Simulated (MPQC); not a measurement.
# SiH3Br (SMILES [SiH3]Br): HF/3-21G

What is the vertical ionisation energy of SiH3Br at HF/3-21G? 

Program for the calculation: MPQC 2.3.1.

4 further runs of the same task are left out: 2 that didn't finish, 2 set aside as unsound or not needed.

### 1 The molecule

SiH3Br: 5 atoms, total charge 0, spin state singlet. As SMILES, `[SiH3]Br`. The shape is that of a PBE0-D4/def2-TZVP optimisation.

Bond lengths: Si1–Br2 2.219 Å, Si1–H3 1.481 Å, Si1–H4 1.481 Å, Si1–H5 1.481 Å. Angles: Br2–Si1–H3 108.4°, Br2–Si1–H4 108.4°, Br2–Si1–H5 108.4°, H3–Si1–H4 110.5°, H3–Si1–H5 110.5°, H4–Si1–H5 110.5°.

### 2 The energy at HF/3-21G

Input file job.in:

```
molecule<Molecule>: (
  symmetry = c1
  unit = bohr
  { atoms geometry } = {
    Si [ -0.27858343 0.10601364 -0.08167396 ]
    Br [ 3.50170030 -1.33250258 1.02659372 ]
    H  [ -2.01170795 -0.19874250 2.09353309 ]
    H  [ -1.18211818 -1.38205120 -2.27196103 ]
    H  [ -0.02930965 2.80730154 -0.76649181 ]
  }
)
basis<GaussianBasisSet>: (
  name = "3-21G"
  molecule = $:molecule
  basisdir = "."
  puream = yes
)
mpqc: (
  checkpoint = no
  savestate = no
  restart = no
  do_energy = yes
  do_gradient = no
  optimize = no
  mole<CLHF>: (
    molecule = $:molecule
    basis = $:basis
    total_charge = 0
    memory = 1000000000
    print_evals = yes
    maxiter = 120
    value_accuracy = 1e-08
    guess_wavefunction<CLHF>: (
      molecule = $:molecule
      total_charge = 0
      memory = 1000000000
      value_accuracy = 1e-3
      basis<GaussianBasisSet>: (
        name = "3-21G"
        molecule = $:molecule
      )
    )
  )
)
```

The basis set 3-21G is read from a file made from the Basis Set Exchange's data (not shown).

The run is started by

```bash
$ mpqc job.in > job.out
```

The log of the run (excerpt; [...] marks lines left out):

```text
MPQC: Massively Parallel Quantum Chemistry
[...]
      CLSCF::init: total charge = 0
[...]
      nbasis = 42
[...]
      iter     1 energy = -2847.8784771382 delta = 4.72307e-01
[...]
  LUMO is    27   A =   0.111177
  total scf energy = -2849.1972438647
Value of the MolecularEnergy: -2849.1972438647
[...]
      symmetry = c1
[...]
```

Wall time 1.3 s (1 thread of Arm Neoverse N1, shared host); peak memory 0.31 GiB.

### 3 The doublet cation

Input file job.in:

```
molecule<Molecule>: (
   symmetry = c1
   unit = bohr
   { atoms geometry } = {
      Si [ -0.27858343 0.10601364 -0.08167396 ]
      Br [ 3.50170030 -1.33250258 1.02659372 ]
      H  [ -2.01170795 -0.19874250 2.09353309 ]
      H  [ -1.18211818 -1.38205120 -2.27196103 ]
      H  [ -0.02930965 2.80730154 -0.76649181 ]
   }
)
basis<GaussianBasisSet>: (
   name = "3-21G"
   molecule = $:molecule
   basisdir = "."
   puream = yes
)
mpqc: (
   checkpoint = no
   savestate = no
   restart = no
   do_energy = yes
   do_gradient = no
   optimize = no
   mole<UHF>: (
      molecule = $:molecule
      basis = $:basis
      total_charge = 1
      multiplicity = 2
      memory = 1000000000
      print_evals = yes
      maxiter = 120
      value_accuracy = 1e-08
      guess_wavefunction<UHF>: (
         molecule = $:molecule
         total_charge = 1
         multiplicity = 2
         memory = 1000000000
         value_accuracy = 1e-3
         basis<GaussianBasisSet>: (
            name = "3-21G"
            molecule = $:molecule
         )
      )
   )
)
```

The basis set 3-21G is read from a file made from the Basis Set Exchange's data (not shown).

The run is started by

```bash
$ mpqc -o job.out job.in
```

The log of the run (excerpt; [...] marks lines left out):

```text
MPQC: Massively Parallel Quantum Chemistry
[...]
      USCF::init: total charge = 1
[...]
      iter     1 energy = -2844.9719228030 delta = 4.38224e-01
[...]
  <S^2>      = 0.753637
  total scf energy = -2848.8275727625
Value of the MolecularEnergy: -2848.8275727625
[...]
      symmetry = c1
[...]
      nbasis = 41
[...]
    nalpha = 26
    nbeta = 25
[...]
```

It took 3.9 s on 1 thread of Arm Neoverse N1, shared host; peak memory 0.31 GiB.

### 4 Outcome

Level: HF/3-21G.

| quantity | value |
| --- | --- |
| singlet SiH3Br: total energy | -2849.19724 Eh |
| singlet SiH3Br: HOMO energy | -11.11 eV |
| singlet SiH3Br: LUMO energy | 3.03 eV |
| singlet SiH3Br: HOMO–LUMO gap | 14.13 eV |
| doublet cation: total energy | -2848.82757 Eh |
| doublet cation: ⟨S²⟩ | 0.754 |
| vertical ionisation energy (to the doublet cation) | 10.059 eV |

The vertical ionisation energy comes to 10.06 eV (971 kJ/mol). −ε(HOMO) before ionisation, 11.11 eV, is 1.05 eV above this ionisation energy.
